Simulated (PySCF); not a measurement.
# C₄N₄Rh−: ligand-field states, spin distribution

What do calculations give for the ligand-field states, spin distribution of C₄N₄Rh−?

Computed with PySCF 2.14.0 and routines of our own; the level stands in each step. Atoms count from 0.

## 1. The system as given

9 atoms, charge -1, states of the metal's open shell are computed; geometry from: model geometry, bond lengths from ionic radii.

## 2. Ligand-field states: state-averaged CASSCF in water

Job settings and geometry (Å):

```
{"job": {"kind": "lf", "basis": {"metal": "x2c-TZVPall", "ligand": "x2c-SVPall"}, "nevpt": true, "solvent": "water"}, "charge": -1, "metal": "Rh", "open_shell": "d6"}
Rh     0.000000     0.000000     0.000000
N      1.111399     1.111399     1.111400
C      1.786899     1.786899     1.786900
N     -1.111399    -1.111399     1.111400
C     -1.786899    -1.786899     1.786900
N     -1.111399     1.111399    -1.111400
C     -1.786899     1.786899    -1.786900
N      1.111399    -1.111399    -1.111400
C      1.786899    -1.786899    -1.786900
```

Level: state-averaged CASSCF of the metal d shell, SC-NEVPT2 on the averaged canonical orbitals, state-interaction spin-orbit coupling.

Command:

```
$ OMP_NUM_THREADS=1 python lf_run.py task.json out
```

One launch serves the whole session: the jobs run in the order shown.

The program printed:

```text
basis functions 175, electrons 98, active (6e, 5o)
stage 1: DIIS on the effective Fock matrix, level shift 0.30
cycle   1  E = -5145.7971270002  dE = -5.146e+03  max|g| = 1.919e+00
cycle   2  E = -5148.0645894044  dE = -2.267e+00  max|g| = 1.357e+00
cycle   3  E = -5149.8066350029  dE = -1.742e+00  max|g| = 9.984e-01
cycle   4  E = -5150.2560075864  dE = -4.494e-01  max|g| = 9.762e-02
cycle   5  E = -5150.2727348415  dE = -1.673e-02  max|g| = 4.367e-02
cycle   6  E = -5150.2758368598  dE = -3.102e-03  max|g| = 2.020e-02
cycle   7  E = -5150.2764639042  dE = -6.270e-04  max|g| = 8.220e-03
cycle   8  E = -5150.2766851548  dE = -2.213e-04  max|g| = 3.767e-03
cycle   9  E = -5150.2767387523  dE = -5.360e-05  max|g| = 1.714e-03
cycle  10  E = -5150.2767491798  dE = -1.043e-05  max|g| = 9.581e-04
cycle  11  E = -5150.2767521182  dE = -2.938e-06  max|g| = 6.169e-04
...
cycle  32  E = -5150.2767536043  dE = -2.638e-11  max|g| = 2.828e-05
cycle  33  E = -5150.2767536044  dE = -9.004e-11  max|g| = 2.793e-05
cycle  34  E = -5150.2767536050  dE = -5.875e-10  max|g| = 2.311e-05
cycle  35  E = -5150.2767536053  dE = -3.365e-10  max|g| = 1.668e-05
cycle  36  E = -5150.2767536055  dE = -1.874e-10  max|g| = 1.776e-05
cycle  37  E = -5150.2767536056  dE = -6.548e-11  max|g| = 1.656e-05
cycle  38  E = -5150.2767536056  dE = -3.638e-11  max|g| = 1.566e-05
cycle  39  E = -5150.2767536057  dE = -7.640e-11  max|g| = 1.359e-05
cycle  40  E = -5150.2767536057  dE = -4.547e-12  max|g| = 1.170e-05
stage 2: quasi-Newton rotations from the point of smallest gradient
cycle  42  E = -5150.2767536061  dE = -3.502e-10  max|g| = 8.658e-06
converged average energy = -5150.2767536061

 mult deg   label        CASSCF/cm-1   NEVPT2/cm-1
   3   3   3T1                 0.0           0.0
   5   2   5E              -2112.6        2098.0
   1   2   1E               6712.7        5806.2
   1   3   1T2              8279.6        7032.3
   3   3   3T1             11589.8       13311.5
   1   1   1A1             14580.8       13353.1
   3   3   3T2             12410.9       14053.7
   3   2   3E              12225.1       14476.0
   3   1   3A1             15834.0       16318.4
   5   3   5T2             11300.9       16739.7
   3   1   3A2             16261.8       17089.2
   3   2   3E              18369.3       19000.1
   1   3   1T2             18180.4       19424.5
   1   1   1A2             20128.7       20917.9
   1   3   1T1             20455.6       21339.4
   3   3   3T1             22006.1       23133.2
   1   2   1E              24036.8       23322.5
   3   3   3T2             23240.0       23737.7
   3   3   3T2             27248.6       29525.3
   3   2   3E              27634.4       29677.5
   1   3   1T1             31361.9       29804.5
   3   3   3T1             26793.5       30030.7
   1   1   1A1             32661.1       30363.2
   1   3   1T2             32937.6       31113.3
   3   3   3T2             31076.5       33780.4
   3   3   3T1             33995.5       34721.7
   1   1   1A1             34019.9       35025.4
   1   3   1T2             32375.0       35188.1
   1   2   1E              32751.5       35348.1
   1   1   1A2             39194.5       39355.9
   1   3   1T2             41262.1       41050.9
   3   1   3A2             44657.0       41632.4
   1   3   1T1             42243.4       42264.1
   3   3   3T1             43044.4       43347.5
   1   2   1E              48650.6       46221.8
   3   3   3T1             49452.7       48724.4
   3   3   3T2             51786.7       52188.1
   1   3   1T1             51143.6       52464.8
   1   3   1T2             58453.5       54436.9
   1   2   1E              63664.0       56900.7
   1   3   1T2             64084.1       60228.3
   1   1   1A1             60405.9       62136.4
   1   1   1A1             81899.8       73192.9

spin-orbit levels / cm-1
      0.00  x1  3T1 0.85 5E 0.13
      0.02  x1  3T1 0.85 5E 0.13
    159.99  x1  3T1 0.90 5E 0.08
    160.00  x2  3T1 0.90 5E 0.08
    383.10  x1  3T1 0.72 5E 0.26
    420.23  x1  3T1 0.77 5E 0.22
    420.24  x2  3T1 0.77 5E 0.22
   2988.81  x1  5E 1.00
   3185.47  x3  5E 0.92 3T1 0.08
   3360.73  x2  5E 0.86 3T1 0.13
   3584.78  x3  5E 0.77 3T1 0.22
   3729.94  x1  5E 0.73 3T1 0.25
   6391.62  x1  1E 0.95 3T2 0.04
   6391.66  x1  1E 0.95 3T2 0.04
   7529.93  x2  1T2 0.92
   7529.96  x1  1T2 0.92
  13584.87  x1  1A1 0.60 3T1 0.35 5T2 0.03
  13743.51  x2  3T1 0.95 5T2 0.03
  13751.49  x3  3T1 0.89 3T2 0.03 5T2 0.03
  14298.28  x3  3T1 0.88 5T2 0.09
  14410.66  x3  3T2 0.72 5T2 0.17 3A2 0.03
  14523.42  x1  3T2 0.99
  14617.99  x3  3T2 0.80 5T2 0.16
  14741.35  x2  3T2 0.77 5T2 0.17 1E 0.03
  15204.09  x1  3T1 0.51 1A1 0.35 5T2 0.08
  15270.94  x3  3E 0.96
  15380.51  x3  3E 0.97
  16570.54  x3  5T2 0.45 3A2 0.34 3T2 0.20
  17084.12  x3  3A1 0.96
  17799.91  x3  5T2 0.80 3E 0.15
```

It took 51 s on 1 thread of Arm Neoverse N1, shared host; peak memory 0.46 GiB.

Warnings kept with the result: strongly covalent, metal-shell active space is small for this complex.

Key values:

```csv
quantity,value
spin-orbit constant ζ,1058 cm⁻¹
```

Powder susceptibility:

```csv
T (K),χT (cm³ K/mol),μ(eff)
2,0.015,0.35
5,0.038,0.55
10,0.075,0.78
20,0.150,1.10
30,0.225,1.34
50,0.370,1.72
75,0.526,2.05
100,0.649,2.28
150,0.827,2.57
200,0.951,2.76
250,1.042,2.89
300,1.109,2.98
```

## 3. Spin distribution: unrestricted DFT, spin states

Settings changed since step 2:

```diff
@@ -1,2 +1,2 @@
-{"job": {"kind": "lf", "basis": {"metal": "x2c-TZVPall", "ligand": "x2c-SVPall"}, "nevpt": true, "solvent": "water"}, "charge": -1, "metal": "Rh", "open_shell": "d6"}
+{"job": {"kind": "spin", "xc": "TPSS"}, "charge": -1, "metal": "Rh", "open_shell": "d6"}
 Rh     0.000000     0.000000     0.000000
```

Level: unrestricted DFT energies of the spin multiplicities at one geometry, beside CASSCF and NEVPT2 of the metal shell.

The program printed:

```text
multiplicity 5
final grid: 103024 points
cycle   1  E = -5154.9256907787  dE = -2.126e-02  |g| = 4.887e-01  |ddm| = 9.133e-01
cycle   2  E = -5153.3539241802  dE =  1.572e+00  |g| = 2.136e+00  |ddm| = 1.396e+00
cycle   3  E = -5154.9795678695  dE = -1.626e+00  |g| = 2.818e-01  |ddm| = 1.171e+00
cycle   4  E = -5154.9824988813  dE = -2.931e-03  |g| = 2.662e-01  |ddm| = 3.274e-01
cycle   5  E = -5155.0140232525  dE = -3.152e-02  |g| = 2.436e-02  |ddm| = 1.636e-01
cycle   6  E = -5155.0142706783  dE = -2.474e-04  |g| = 3.339e-03  |ddm| = 1.513e-02
cycle   7  E = -5155.0142764128  dE = -5.734e-06  |g| = 7.664e-04  |ddm| = 3.881e-03
cycle   8  E = -5155.0142769085  dE = -4.957e-07  |g| = 6.209e-04  |ddm| = 1.325e-03
converged SCF energy = -5155.0142769085
multiplicity 3
final grid: 103024 points
cycle   1  E = -5154.9509086782  dE = -3.353e-02  |g| = 4.723e-01  |ddm| = 1.370e+00
cycle   2  E = -5153.3048714947  dE =  1.646e+00  |g| = 2.167e+00  |ddm| = 1.654e+00
cycle   3  E = -5154.9795750741  dE = -1.675e+00  |g| = 3.744e-01  |ddm| = 1.436e+00
cycle   4  E = -5154.9821209325  dE = -2.546e-03  |g| = 3.734e-01  |ddm| = 1.149e+00
cycle   5  E = -5155.0375672286  dE = -5.545e-02  |g| = 9.802e-02  |ddm| = 1.104e+00
cycle   6  E = -5155.0375934408  dE = -2.621e-05  |g| = 9.318e-02  |ddm| = 1.077e+00
cycle   7  E = -5155.0393627041  dE = -1.769e-03  |g| = 6.840e-02  |ddm| = 1.046e+00
cycle   8  E = -5155.0419356749  dE = -2.573e-03  |g| = 3.553e-02  |ddm| = 3.723e-01
cycle   9  E = -5155.0420707314  dE = -1.351e-04  |g| = 3.243e-02  |ddm| = 3.142e-02
cycle  10  E = -5155.0426310678  dE = -5.603e-04  |g| = 1.615e-02  |ddm| = 2.334e-01
cycle  11  E = -5155.0427417724  dE = -1.107e-04  |g| = 7.547e-03  |ddm| = 4.296e-02
cycle  12  E = -5155.0427319024  dE =  9.870e-06  |g| = 9.047e-03  |ddm| = 3.509e-02
cycle  13  E = -5155.0427635476  dE = -3.165e-05  |g| = 4.130e-03  |ddm| = 2.559e-02
cycle  14  E = -5155.0427663531  dE = -2.805e-06  |g| = 3.572e-03  |ddm| = 3.753e-03
cycle  15  E = -5155.0427674313  dE = -1.078e-06  |g| = 3.321e-03  |ddm| = 1.504e-03
cycle  16  E = -5155.0427682950  dE = -8.637e-07  |g| = 3.128e-03  |ddm| = 2.347e-03
cycle  17  E = -5155.0427690166  dE = -7.216e-07  |g| = 2.914e-03  |ddm| = 2.915e-03
cycle  18  E = -5155.0427635974  dE =  5.419e-06  |g| = 4.599e-03  |ddm| = 1.384e-02
cycle  19  E = -5155.0427742194  dE = -1.062e-05  |g| = 2.047e-03  |ddm| = 1.247e-02
cycle  20  E = -5155.0427746248  dE = -4.053e-07  |g| = 1.447e-03  |ddm| = 3.190e-03
cycle  21  E = -5155.0427755902  dE = -9.655e-07  |g| = 7.250e-04  |ddm| = 4.075e-03
converged SCF energy = -5155.0427755902
multiplicity 1
final grid: 103024 points
cycle   1  E = -5154.9130119392  dE = -4.373e-02  |g| = 5.136e-01  |ddm| = 1.779e+00
cycle   2  E = -5152.4753801669  dE =  2.438e+00  |g| = 2.582e+00  |ddm| = 2.004e+00
cycle   3  E = -5154.9371888635  dE = -2.462e+00  |g| = 4.615e-01  |ddm| = 1.774e+00
cycle   4  E = -5154.9579786488  dE = -2.079e-02  |g| = 3.426e-01  |ddm| = 1.559e+00
cycle   5  E = -5154.9929995184  dE = -3.502e-02  |g| = 2.009e-01  |ddm| = 1.531e+00
cycle   6  E = -5154.9857144734  dE =  7.285e-03  |g| = 2.376e-01  |ddm| = 1.538e+00
cycle   7  E = -5155.0013385949  dE = -1.562e-02  |g| = 1.700e-01  |ddm| = 1.495e+00
cycle   8  E = -5155.0077785509  dE = -6.440e-03  |g| = 1.291e-01  |ddm| = 1.098e+00
cycle   9  E = -5155.0059129299  dE =  1.866e-03  |g| = 1.287e-01  |ddm| = 1.425e+00
cycle  10  E = -5154.9996215170  dE =  6.291e-03  |g| = 1.526e-01  |ddm| = 1.526e+00
cycle  11  E = -5155.0115049905  dE = -1.188e-02  |g| = 1.022e-01  |ddm| = 1.431e+00
cycle  12  E = -5155.0064993154  dE =  5.006e-03  |g| = 1.275e-01  |ddm| = 1.445e+00
cycle  13  E = -5155.0066976108  dE = -1.983e-04  |g| = 1.233e-01  |ddm| = 1.483e+00
cycle  14  E = -5155.0031498434  dE =  3.548e-03  |g| = 1.397e-01  |ddm| = 1.524e+00
cycle  15  E = -5155.0034471340  dE = -2.973e-04  |g| = 1.342e-01  |ddm| = 1.319e+00
cycle  16  E = -5155.0049205480  dE = -1.473e-03  |g| = 1.299e-01  |ddm| = 9.054e-01
cycle  17  E = -5155.0109850667  dE = -6.065e-03  |g| = 1.047e-01  |ddm| = 1.364e+00
cycle  18  E = -5155.0124900514  dE = -1.505e-03  |g| = 9.771e-02  |ddm| = 1.492e+00
cycle  19  E = -5155.0265904499  dE = -1.410e-02  |g| = 9.364e-02  |ddm| = 1.250e+00
cycle  20  E = -5155.0289932881  dE = -2.403e-03  |g| = 7.980e-02  |ddm| = 6.143e-01
cycle  21  E = -5155.0324866600  dE = -3.493e-03  |g| = 7.610e-02  |ddm| = 5.338e-01
cycle  22  E = -5155.0337833479  dE = -1.297e-03  |g| = 6.334e-02  |ddm| = 7.425e-02
cycle  23  E = -5155.0339492690  dE = -1.659e-04  |g| = 6.243e-02  |ddm| = 4.762e-02
cycle  24  E = -5155.0340035043  dE = -5.424e-05  |g| = 6.325e-02  |ddm| = 1.582e-01
cycle  25  E = -5155.0335394072  dE =  4.641e-04  |g| = 7.189e-02  |ddm| = 6.071e-01
cycle  26  E = -5155.0341825618  dE = -6.432e-04  |g| = 6.214e-02  |ddm| = 5.979e-01
cycle  27  E = -5155.0349442109  dE = -7.616e-04  |g| = 6.144e-02  |ddm| = 2.654e-01
cycle  28  E = -5155.0368142038  dE = -1.870e-03  |g| = 2.760e-02  |ddm| = 1.774e-01
cycle  29  E = -5155.0370788495  dE = -2.646e-04  |g| = 1.681e-02  |ddm| = 5.570e-02
cycle  30  E = -5155.0372359145  dE = -1.571e-04  |g| = 7.588e-03  |ddm| = 3.237e-02
cycle  31  E = -5155.0372680272  dE = -3.211e-05  |g| = 4.787e-03  |ddm| = 1.793e-02
cycle  32  E = -5155.0372782964  dE = -1.027e-05  |g| = 4.360e-03  |ddm| = 1.387e-02
cycle  33  E = -5155.0372853293  dE = -7.033e-06  |g| = 3.616e-03  |ddm| = 1.069e-02
cycle  34  E = -5155.0372915372  dE = -6.208e-06  |g| = 2.340e-03  |ddm| = 8.067e-03
cycle  35  E = -5155.0372961898  dE = -4.653e-06  |g| = 1.707e-03  |ddm| = 9.999e-03
cycle  36  E = -5155.0372973841  dE = -1.194e-06  |g| = 2.264e-03  |ddm| = 1.176e-02
cycle  37  E = -5155.0373006092  dE = -3.225e-06  |g| = 8.468e-04  |ddm| = 6.590e-03
cycle  38  E = -5155.0373013205  dE = -7.113e-07  |g| = 7.598e-04  |ddm| = 6.594e-03
converged SCF energy = -5155.0373013205
```

Run time: 4.2 min. Hardware: 1 thread of Arm Neoverse N1, shared host; peak memory 0.74 GiB.

Warnings kept with the result: spin contamination in a lower multiplicity.

[end of part 1 of 2]
